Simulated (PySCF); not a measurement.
# BH6OPSi: core binding energies at several levels of theory, part 3 of 4

PySCF 2.14.0. Atoms count from 0. The steps go on from the part before.

### 8 Core-electron binding energies: SCAN, X2C

Job settings and geometry (Å):

```
{"job": {"kind": "xps", "basis": "pcX-1"}, "charge": 0, "multiplicity": 1}
B      2.007829    -0.187431    -0.676229
P      0.594611    -0.916951     0.261397
Si    -1.100741     0.547084     0.164168
O     -2.534812    -0.148152     0.640821
H      3.139023    -0.340570    -0.287511
H      1.780614     0.330663    -1.742550
H      0.972455    -1.024536     1.624476
H     -1.102727     0.978279    -1.266497
H     -0.916849     1.707419     1.074104
H     -2.786203    -0.959678     0.189020
```

With the program's defaults for keys left out, this is: delta-SCF UKS SCAN, pcX-1 on the ionised atom, pcseg-1 elsewhere, spin-free X2C.

Log:

```text
ground state, core basis on atom 0 (B), 104 functions
  cycle   1  E = -735.71941464  |g| = 6.79e-01
  cycle   2  E = -735.46060895  |g| = 1.32e+00
  cycle   3  E = -735.81073896  |g| = 1.21e-01
  cycle   4  E = -735.81456713  |g| = 4.96e-02
  cycle   5  E = -735.81541122  |g| = 1.62e-02
  cycle   6  E = -735.81549159  |g| = 6.76e-03
  cycle   7  E = -735.81550976  |g| = 1.19e-03
  cycle   8  E = -735.81550947  |g| = 3.65e-04
  E(ground) = -735.87368287 Eh
hole in B 1s of atom 0
  cycle   1  E = -728.19655311  |g| = 1.15e+00
  cycle   2  E = -725.60484235  |g| = 2.11e+00
  cycle   3  E = -728.31453300  |g| = 8.18e-01
  cycle   4  E = -728.58631973  |g| = 2.54e-01
  cycle   5  E = -728.55283488  |g| = 3.27e-01
  cycle   6  E = -728.62920772  |g| = 5.68e-02
  cycle   7  E = -728.63258330  |g| = 2.91e-02
  cycle   8  E = -728.63393924  |g| = 2.34e-02
  cycle   9  E = -728.63504653  |g| = 1.84e-02
  cycle  10  E = -728.63563759  |g| = 8.75e-03
  cycle  11  E = -728.63574763  |g| = 2.10e-03
  cycle  12  E = -728.63575274  |g| = 7.95e-04
  cycle  13  E = -728.63575304  |g| = 3.18e-04
  E(ion) = -728.69481400 Eh   <S^2> = 1.1425   hole on atom = 1.000   binding energy = 195.347 eV
ground state, core basis on atom 1 (P), 116 functions
  cycle   1  E = -735.93201248  |g| = 2.12e-01
  cycle   2  E = -735.93162117  |g| = 4.87e-02
  cycle   3  E = -735.93052466  |g| = 7.72e-02
  cycle   4  E = -735.93243460  |g| = 7.54e-03
  cycle   5  E = -735.93245201  |g| = 2.83e-03
  cycle   6  E = -735.93245361  |g| = 3.14e-04
  E(ground) = -735.95841948 Eh
hole in P 1s of atom 1
  cycle   1  E = -655.77685999  |g| = 4.72e+00
  cycle   2  E = -655.99641009  |g| = 2.13e+00
  cycle   3  E = -656.30146833  |g| = 1.01e+00
  cycle   4  E = -656.85649409  |g| = 3.77e-01
  cycle   5  E = -656.92311774  |g| = 1.73e-01
  cycle   6  E = -656.93444133  |g| = 6.10e-02
  cycle   7  E = -656.93585514  |g| = 2.17e-02
  cycle   8  E = -656.93614591  |g| = 3.46e-03
  cycle   9  E = -656.93615322  |g| = 1.34e-03
  cycle  10  E = -656.93615465  |g| = 1.36e-04
  E(ion) = -656.96319468 Eh   <S^2> = 0.7518   hole on atom = 1.000   binding energy = 2149.570 eV
hole in P 2p of atom 1
  cycle   1  E = -730.50596180  |g| = 1.38e+00
  cycle   2  E = -730.37139672  |g| = 1.20e+00
  cycle   3  E = -730.83930532  |g| = 3.32e-01
  cycle   4  E = -730.88991656  |g| = 1.73e-01
  cycle   5  E = -730.89972113  |g| = 6.27e-02
  cycle   6  E = -730.90164599  |g| = 1.57e-02
  cycle   7  E = -730.90178488  |g| = 6.64e-03
  cycle   8  E = -730.90181678  |g| = 1.19e-03
  cycle   9  E = -730.90181890  |g| = 6.60e-04
  cycle  10  E = -730.90182027  |g| = 1.32e-04
  E(ion) = -730.93888472 Eh   <S^2> = 0.7539   hole on atom = 1.002   binding energy = 136.588 eV
  2p3/2 = 136.242 eV   2p1/2 = 137.126 eV
ground state, core basis on atom 2 (Si), 116 functions
  cycle   1  E = -735.91410516  |g| = 1.88e-01
  cycle   2  E = -735.91317971  |g| = 7.42e-02
  cycle   3  E = -735.91279867  |g| = 7.50e-02
  cycle   4  E = -735.91497786  |g| = 1.28e-02
  cycle   5  E = -735.91503456  |g| = 3.62e-03
  cycle   6  E = -735.91504072  |g| = 4.24e-04
  E(ground) = -735.92947258 Eh
hole in Si 1s of atom 2
  cycle   1  E = -666.94942467  |g| = 4.35e+00
  cycle   2  E = -666.63723420  |g| = 2.25e+00
  cycle   3  E = -667.25344958  |g| = 9.73e-01
  cycle   4  E = -667.92276363  |g| = 3.23e-01
  cycle   5  E = -667.99606387  |g| = 1.26e-01
  cycle   6  E = -668.00367665  |g| = 7.80e-02
  cycle   7  E = -668.00651938  |g| = 2.05e-02
  cycle   8  E = -668.00669159  |g| = 6.06e-03
  cycle   9  E = -668.00671765  |g| = 1.96e-03
  cycle  10  E = -668.00672122  |g| = 4.60e-04
  E(ion) = -668.03009222 Eh   <S^2> = 0.7523   hole on atom = 1.000   binding energy = 1847.636 eV
hole in Si 2p of atom 2
  cycle   1  E = -731.60790182  |g| = 1.23e+00
  cycle   2  E = -731.20404995  |g| = 1.25e+00
  cycle   3  E = -731.81906497  |g| = 3.67e-01
  cycle   4  E = -731.92421911  |g| = 9.68e-02
  cycle   5  E = -731.93077087  |g| = 3.41e-02
  cycle   6  E = -731.93138255  |g| = 1.75e-02
  cycle   7  E = -731.93151427  |g| = 4.01e-03
  cycle   8  E = -731.93152045  |g| = 1.02e-03
  cycle   9  E = -731.93152115  |g| = 2.82e-04
  E(ion) = -731.95705173 Eh   <S^2> = 0.7517   hole on atom = 1.003   binding energy = 108.095 eV
  2p3/2 = 107.855 eV   2p1/2 = 108.477 eV
ground state, core basis on atom 3 (O), 104 functions
  cycle   1  E = -735.81897534  |g| = 3.74e-02
  cycle   2  E = -735.81888764  |g| = 3.28e-02
  cycle   3  E = -735.81926568  |g| = 9.99e-03
  cycle   4  E = -735.81929399  |g| = 4.72e-03
  cycle   5  E = -735.81930385  |g| = 8.70e-04
  cycle   6  E = -735.81930375  |g| = 1.35e-04
  E(ground) = -735.87287451 Eh
hole in O 1s of atom 3
  cycle   1  E = -715.20998689  |g| = 2.21e+00
  cycle   2  E = -713.38395706  |g| = 2.49e+00
  cycle   3  E = -715.73079917  |g| = 6.81e-01
  cycle   4  E = -715.94215454  |g| = 3.05e-01
  cycle   5  E = -716.00675701  |g| = 1.06e-01
  cycle   6  E = -716.01485767  |g| = 2.32e-02
  cycle   7  E = -716.01527678  |g| = 8.24e-03
  cycle   8  E = -716.01532435  |g| = 2.63e-03
  cycle   9  E = -716.01532930  |g| = 1.24e-03
  cycle  10  E = -716.01533179  |g| = 3.52e-04
  E(ion) = -716.07082602 Eh   <S^2> = 0.7612   hole on atom = 1.000   binding energy = 538.841 eV
```

Run time: 20 s. Hardware: 1 thread of Arm Neoverse V1, shared host; peak memory 0.52 GiB.

The holes in one table. −ε is the ground-state orbital energy:

| hole | stands for | environment | ΔSCF (eV; 2p as the shell's mean) | −ε (eV) | ⟨S²⟩ |
| --- | --- | --- | --- | --- | --- |
| B1s on B0 | B0 | boron bonded to P, 2 H | 195.35 (doubtful) | 180.4 | 1.143 |
| P1s on P1 | P1 | phosphorus bonded to B, Si, H | 2149.57 | 2092.7 | 0.752 |
| P2p on P1 | P1 | phosphorus bonded to B, Si, H | 136.54 | 125.8 | 0.754 |
| Si1s on Si2 | Si2 | silicon bonded to O, P, 2 H | 1847.64 | 1794.5 | 0.752 |
| Si2p on Si2 | Si2 | silicon bonded to O, P, 2 H | 108.06 | 97.2 | 0.752 |
| O1s on O3 | O3 | oxygen bonded to Si, H | 538.84 | 516.8 | 0.761 |

Doubtful: the ion did not converge, its hole moved, or its ⟨S²⟩ is well above 0.75.

With the spin-orbit splitting: P1 2p3/2 136.24, 2p1/2 137.13 eV; Si2 2p3/2 107.85, 2p1/2 108.48 eV. The table gives each 2p level as the mean over the whole 2p shell (two parts 2p3/2, one part 2p1/2), which differs a little from the single hole in the log.

### 9 Core-electron binding energies: SCAN, X2C

The job, as its differences from that of step 8:

```diff
@@ -1,2 +1,2 @@
-{"job": {"kind": "xps", "basis": "pcX-1"}, "charge": 0, "multiplicity": 1}
+{"job": {"kind": "xps", "basis": "def2-TZVP"}, "charge": 0, "multiplicity": 1}
 B      2.007829    -0.187431    -0.676229
```

Level: delta-SCF UKS SCAN, def2-TZVP on the ionised atom, pcseg-1 elsewhere, spin-free X2C.

Log:

```text
ground state, core basis on atom 0 (B), 111 functions
  cycle   1  E = -735.73019739  |g| = 6.82e-01
  cycle   2  E = -735.46912171  |g| = 1.32e+00
  cycle   3  E = -735.82295001  |g| = 1.23e-01
  cycle   4  E = -735.82674016  |g| = 5.27e-02
  cycle   5  E = -735.82767970  |g| = 1.87e-02
  cycle   6  E = -735.82779160  |g| = 6.94e-03
  cycle   7  E = -735.82781279  |g| = 1.18e-03
  cycle   8  E = -735.82781264  |g| = 3.81e-04
  E(ground) = -735.88586949 Eh
hole in B 1s of atom 0
  cycle   1  E = -728.20532154  |g| = 1.13e+00
  cycle   2  E = -725.64794087  |g| = 1.98e+00
  cycle   3  E = -728.25315221  |g| = 8.70e-01
  cycle   4  E = -728.58223444  |g| = 2.33e-01
  cycle   5  E = -728.55464254  |g| = 3.16e-01
  cycle   6  E = -728.62442217  |g| = 6.92e-02
  cycle   7  E = -728.62900693  |g| = 2.70e-02
  cycle   8  E = -728.63024916  |g| = 2.16e-02
  cycle   9  E = -728.63136061  |g| = 1.99e-02
  cycle  10  E = -728.63238807  |g| = 1.19e-02
  cycle  11  E = -728.63259196  |g| = 3.61e-03
  cycle  12  E = -728.63261713  |g| = 1.63e-03
  cycle  13  E = -728.63261887  |g| = 4.62e-04
  E(ion) = -728.69202392 Eh   <S^2> = 1.1331   hole on atom = 1.000   binding energy = 195.755 eV
ground state, core basis on atom 1 (P), 113 functions
  cycle   1  E = -735.85338716  |g| = 3.47e-02
  cycle   2  E = -735.85294467  |g| = 4.97e-02
  cycle   3  E = -735.85382525  |g| = 6.50e-03
  cycle   4  E = -735.85382854  |g| = 4.19e-03
  cycle   5  E = -735.85383751  |g| = 3.74e-04
  E(ground) = -735.88140094 Eh
hole in P 1s of atom 1
  cycle   1  E = -655.67807957  |g| = 3.20e+00
  cycle   2  E = -655.72772180  |g| = 1.77e+00
  cycle   3  E = -656.16084691  |g| = 9.07e-01
  cycle   4  E = -656.67470522  |g| = 2.56e-01
  cycle   5  E = -656.69997436  |g| = 1.46e-01
  cycle   6  E = -656.71014931  |g| = 3.35e-02
  cycle   7  E = -656.71057540  |g| = 1.46e-02
  cycle   8  E = -656.71069987  |g| = 2.63e-03
  cycle   9  E = -656.71070486  |g| = 8.60e-04
  cycle  10  E = -656.71070466  |g| = 2.33e-04
  E(ion) = -656.73907401 Eh   <S^2> = 0.7517   hole on atom = 1.000   binding energy = 2153.572 eV
hole in P 2p of atom 1
  cycle   1  E = -730.42436103  |g| = 1.33e+00
  cycle   2  E = -730.20423966  |g| = 1.17e+00
  cycle   3  E = -730.72243385  |g| = 3.89e-01
  cycle   4  E = -730.80264952  |g| = 1.74e-01
  cycle   5  E = -730.81268483  |g| = 6.52e-02
  cycle   6  E = -730.81479645  |g| = 1.67e-02
  cycle   7  E = -730.81496196  |g| = 5.71e-03
  cycle   8  E = -730.81498499  |g| = 1.61e-03
  cycle   9  E = -730.81498779  |g| = 6.80e-04
  cycle  10  E = -730.81498992  |g| = 2.04e-04
  E(ion) = -730.85481558 Eh   <S^2> = 0.7539   hole on atom = 1.002   binding energy = 136.780 eV
  2p3/2 = 136.439 eV   2p1/2 = 137.309 eV
ground state, core basis on atom 2 (Si), 113 functions
  cycle   1  E = -735.86822418  |g| = 6.41e-02
  cycle   2  E = -735.86693560  |g| = 8.09e-02
  cycle   3  E = -735.86889460  |g| = 2.13e-02
  cycle   4  E = -735.86904856  |g| = 2.58e-03
  cycle   5  E = -735.86905264  |g| = 6.97e-04
  cycle   6  E = -735.86905012  |g| = 1.75e-04
  E(ground) = -735.88457807 Eh
hole in Si 1s of atom 2
  cycle   1  E = -666.88600652  |g| = 2.95e+00
  cycle   2  E = -666.38175544  |g| = 1.94e+00
  cycle   3  E = -667.16040394  |g| = 8.81e-01
  cycle   4  E = -667.78944832  |g| = 2.10e-01
  cycle   5  E = -667.81782017  |g| = 9.22e-02
  cycle   6  E = -667.82327353  |g| = 3.60e-02
  cycle   7  E = -667.82415479  |g| = 1.32e-02
  cycle   8  E = -667.82422240  |g| = 5.29e-03
  cycle   9  E = -667.82423812  |g| = 1.36e-03
  cycle  10  E = -667.82423852  |g| = 3.86e-04
  E(ion) = -667.84833611 Eh   <S^2> = 0.7521   hole on atom = 1.000   binding energy = 1851.360 eV
hole in Si 2p of atom 2
  cycle   1  E = -731.56376365  |g| = 1.18e+00
  cycle   2  E = -731.05205404  |g| = 1.26e+00
  cycle   3  E = -731.74293090  |g| = 4.13e-01
  cycle   4  E = -731.87756723  |g| = 9.56e-02
  cycle   5  E = -731.88386257  |g| = 3.04e-02
  cycle   6  E = -731.88447480  |g| = 6.29e-03
  cycle   7  E = -731.88450077  |g| = 3.67e-03
  cycle   8  E = -731.88450674  |g| = 1.54e-03
  cycle   9  E = -731.88450823  |g| = 3.39e-04
  E(ion) = -731.91221061 Eh   <S^2> = 0.7517   hole on atom = 1.003   binding energy = 108.094 eV
  2p3/2 = 107.862 eV   2p1/2 = 108.474 eV
ground state, core basis on atom 3 (O), 111 functions
  cycle   1  E = -735.86476925  |g| = 5.03e-02
  cycle   2  E = -735.86370866  |g| = 9.04e-02
  cycle   3  E = -735.86521776  |g| = 7.63e-03
  cycle   4  E = -735.86523087  |g| = 1.90e-03
  cycle   5  E = -735.86522954  |g| = 5.06e-04
  cycle   6  E = -735.86523049  |g| = 7.61e-05
  E(ground) = -735.91946458 Eh
hole in O 1s of atom 3
  cycle   1  E = -715.24943925  |g| = 2.13e+00
  cycle   2  E = -713.43578435  |g| = 2.27e+00
  cycle   3  E = -715.69659831  |g| = 7.53e-01
  cycle   4  E = -715.99048428  |g| = 2.58e-01
  cycle   5  E = -716.03105566  |g| = 1.13e-01
  cycle   6  E = -716.04013504  |g| = 2.22e-02
  cycle   7  E = -716.04053913  |g| = 7.75e-03
  cycle   8  E = -716.04058179  |g| = 2.01e-03
  cycle   9  E = -716.04058353  |g| = 1.24e-03
  cycle  10  E = -716.04058580  |g| = 4.24e-04
  E(ion) = -716.09649864 Eh   <S^2> = 0.7611   hole on atom = 1.000   binding energy = 539.410 eV
```

Wall time 22 s (1 thread of Arm Neoverse V1, shared host); peak memory 0.52 GiB.

Binding energies by hole, beside the orbital energy of the ground state; the difference holds orbital relaxation and, for a density functional, its self-interaction error:

```
       hole  stands for                    environment  ΔSCF (eV; 2p as the shell's mean)  −ε (eV)   ⟨S²⟩
  B1s on B0          B0         boron bonded to P, 2 H                  195.75 (doubtful)    180.5  1.133
  P1s on P1          P1  phosphorus bonded to B, Si, H                            2153.57   2093.7  0.752
  P2p on P1          P1  phosphorus bonded to B, Si, H                             136.73    125.8  0.754
Si1s on Si2         Si2    silicon bonded to O, P, 2 H                            1851.36   1795.3  0.752
Si2p on Si2         Si2    silicon bonded to O, P, 2 H                             108.07     97.2  0.752
  O1s on O3          O3         oxygen bonded to Si, H                             539.41    517.0  0.761
```

Doubtful: the ion did not converge, its hole moved, or its ⟨S²⟩ is well above 0.75.

With the spin-orbit splitting: P1 2p3/2 136.44, 2p1/2 137.31 eV; Si2 2p3/2 107.86, 2p1/2 108.47 eV. The table gives each 2p level as the mean over the whole 2p shell (two parts 2p3/2, one part 2p1/2), which differs a little from the single hole in the log.

(Continued in part 4 of 4.)
